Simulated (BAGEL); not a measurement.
**CH3BF2S (SMILES BSC(F)F) at HF/def2-SVP (density fitting with qzvpp-jkfit)**

What is the vertical singlet–triplet gap of CH3BF2S at HF/def2-SVP (density fitting with qzvpp-jkfit)? 

The calculation is run with BAGEL 1.2.2.

### 1 Starting point

The species is CH3BF2S (8 atoms), meant as a singlet with charge 0. As SMILES, `BSC(F)F`. The coordinates come from a GFN2-xTB relaxation. This is one conformer, not always the lowest.

Bond lengths: B1–S2 1.749 Å, S2–C3 1.846 Å, C3–F4 1.338 Å, C3–F5 1.344 Å, B1–H6 1.166 Å, B1–H7 1.164 Å, C3–H8 1.099 Å. Angles: B1–S2–C3 101.3°, S2–C3–F4 110.0°, S2–C3–F5 110.7°, F4–C3–F5 107.1°, S2–B1–H6 120.1°, S2–B1–H7 116.4°, S2–C3–H8 111.1°, F4–C3–H8 109.0°, F5–C3–H8 108.8°, H6–B1–H7 123.5°.

### 2 A single-point energy at HF/def2-SVP (density fitting with qzvpp-jkfit)

job.json

```json
{ "bagel": [

{
  "title": "molecule",
  "basis": "svp",
  "df_basis": "qzvpp-jkfit",
  "angstrom": true,
  "geometry": [
    { "atom": "B", "xyz": [   -0.480510,    1.504240,   -0.202940 ] },
    { "atom": "S", "xyz": [    0.695110,    0.627570,    0.749790 ] },
    { "atom": "C", "xyz": [    0.365350,   -1.110430,    0.221870 ] },
    { "atom": "F", "xyz": [    1.128650,   -1.955040,    0.925480 ] },
    { "atom": "F", "xyz": [    0.677820,   -1.280120,   -1.074240 ] },
    { "atom": "H", "xyz": [   -1.215410,    0.927050,   -0.899610 ] },
    { "atom": "H", "xyz": [   -0.479540,    2.662310,   -0.089520 ] },
    { "atom": "H", "xyz": [   -0.691480,   -1.375590,    0.369160 ] }
  ]
},
{ "title": "hf" },
{ "title": "print", "file": "orbitals.molden", "orbitals": true }

]}
```

The run is started by

```sh
BAGEL_NUM_THREADS=1 BAGEL job.json > job.out
```

The log of the run:

```text
* using 1 threads per process

  ===============================================================
  ===============================================================

  *** Geometry ***

  { "atom" : "B", "xyz" : [     -0.908032,      2.842602,     -0.383501 ] },
  { "atom" : "S", "xyz" : [      1.313568,      1.185935,      1.416898 ] },
  { "atom" : "C", "xyz" : [      0.690411,     -2.098409,      0.419274 ] },
  { "atom" : "F", "xyz" : [      2.132839,     -3.694490,      1.748904 ] },
  { "atom" : "F", "xyz" : [      1.280894,     -2.419076,     -2.030019 ] },
  { "atom" : "H", "xyz" : [     -2.296792,      1.751871,     -1.700017 ] },
  { "atom" : "H", "xyz" : [     -0.906199,      5.031037,     -0.169168 ] },
  { "atom" : "H", "xyz" : [     -1.306708,     -2.599488,      0.697611 ] },

  Number of auxiliary basis functions:      486

  Since a DF basis is specified, we compute 2- and 3-index integrals:
    o Being stored without compression. Storage requirement is 0.031 GB

  Number of basis functions:       89
  Number of electrons      :       48

    * METHOD: MOLECULE                             0.21

  *** RHF ***

  === Nuclear Repulsion ===
   222.0574744093

      * DIIS with orbital gradients will be used.

  === RHF iteration (svp) ===
      0       -660.17739424          0.01719671           0.07
      1       -660.30572789          0.01098288           0.07
      2       -660.36610880          0.00135439           0.07
      3       -660.36817533          0.00023995           0.07
      4       -660.36824534          0.00008960           0.07
      5       -660.36825900          0.00002736           0.07
      6       -660.36826024          0.00000891           0.07
      7       -660.36826035          0.00000358           0.07
      8       -660.36826037          0.00000108           0.07
      9       -660.36826037          0.00000042           0.08
     10       -660.36826037          0.00000012           0.07
     11       -660.36826037          0.00000004           0.07
     12       -660.36826037          0.00000002           0.07
     13       -660.36826037          0.00000001           0.07
    * SCF iteration converged.

    * Permanent dipole moment:
           (    0.756319,    -0.275859,    -0.085690) a.u.

    * METHOD: HF                                   1.17

    * METHOD: PRINT                                0.01

  ===============================================================
```

Run time: 1.6 s. Hardware: 1 thread of Arm Neoverse V2, shared host; peak memory 0.12 GiB.

### 3 The triplet, same level

input.json

```json
{ "bagel": [

{
  "title": "molecule",
  "basis": "svp",
  "df_basis": "qzvpp-jkfit",
  "angstrom": true,
  "geometry": [
    { "atom": "B", "xyz": [   -0.480510,    1.504240,   -0.202940 ] },
    { "atom": "S", "xyz": [    0.695110,    0.627570,    0.749790 ] },
    { "atom": "C", "xyz": [    0.365350,   -1.110430,    0.221870 ] },
    { "atom": "F", "xyz": [    1.128650,   -1.955040,    0.925480 ] },
    { "atom": "F", "xyz": [    0.677820,   -1.280120,   -1.074240 ] },
    { "atom": "H", "xyz": [   -1.215410,    0.927050,   -0.899610 ] },
    { "atom": "H", "xyz": [   -0.479540,    2.662310,   -0.089520 ] },
    { "atom": "H", "xyz": [   -0.691480,   -1.375590,    0.369160 ] }
  ]
},
{
  "title": "uhf",
  "nopen": 2
},
{
  "title": "print",
  "file": "orbitals.molden",
  "orbitals": true
}

]}
```

The run is started by

```sh
BAGEL_NUM_THREADS=1 BAGEL input.json > input.out
```

The log of the run:

```text
* using 1 threads per process

  ===============================================================
  ===============================================================

  *** Geometry ***

  { "atom" : "B", "xyz" : [     -0.908032,      2.842602,     -0.383501 ] },
  { "atom" : "S", "xyz" : [      1.313568,      1.185935,      1.416898 ] },
  { "atom" : "C", "xyz" : [      0.690411,     -2.098409,      0.419274 ] },
  { "atom" : "F", "xyz" : [      2.132839,     -3.694490,      1.748904 ] },
  { "atom" : "F", "xyz" : [      1.280894,     -2.419076,     -2.030019 ] },
  { "atom" : "H", "xyz" : [     -2.296792,      1.751871,     -1.700017 ] },
  { "atom" : "H", "xyz" : [     -0.906199,      5.031037,     -0.169168 ] },
  { "atom" : "H", "xyz" : [     -1.306708,     -2.599488,      0.697611 ] },

  Number of auxiliary basis functions:      486

  Since a DF basis is specified, we compute 2- and 3-index integrals:
    o Being stored without compression. Storage requirement is 0.031 GB

  Number of basis functions:       89
  Number of electrons      :       48

    * METHOD: MOLECULE                             0.21

  *** Open-shell HF ***

  === Nuclear Repulsion ===
   222.0574744093

      * DIIS with orbital gradients will be used.

  === UHF iteration (svp) ===
      0       -659.90342171          0.03880098           0.15
      1       -660.08333608          0.02479329           0.16
      2       -660.14450008          0.01520892           0.16
      3       -660.17788726          0.00218843           0.16
      4       -660.18473291          0.00147210           0.16
      5       -660.18891236          0.00113412           0.16
      6       -660.19364763          0.00073054           0.16
      7       -660.19539091          0.00054195           0.16
      8       -660.19672683          0.00036629           0.15
      9       -660.19717551          0.00026069           0.16
[... 22 lines of this table left out ...]
     32       -660.19749670          0.00000002           0.16
     33       -660.19749670          0.00000001           0.16
     34       -660.19749670          0.00000001           0.16
     35       -660.19749670          0.00000001           0.16
    * SCF iteration converged.

    * S^2 (UHF) is 2.0220

    * Permanent dipole moment:
           (   -0.407427,     0.845167,    -0.942338) a.u.

    * METHOD: UHF                                  5.94

    * METHOD: PRINT                                0.01

  ===============================================================
```

Run time: 6.6 s. Hardware: 1 thread of Arm Neoverse V2, shared host; peak memory 0.13 GiB.

### 4 Outcome

At HF/def2-SVP (density fitting with qzvpp-jkfit):

| quantity | value |
| --- | --- |
| singlet: total energy | -660.36826 Eh |
| singlet: dipole moment | 2.06 D |
| singlet: HOMO energy | -11.41 eV |
| singlet: LUMO energy | 2.05 eV |
| singlet: HOMO–LUMO gap | 13.45 eV |
| triplet: total energy | -660.19750 Eh |
| triplet: dipole moment | 3.38 D |
| triplet: ⟨S²⟩ | 2.022 |
| vertical energy of the triplet above the singlet | 4.647 eV |

In words: At this shape the triplet lies 4.65 eV (448 kJ/mol) above the singlet.
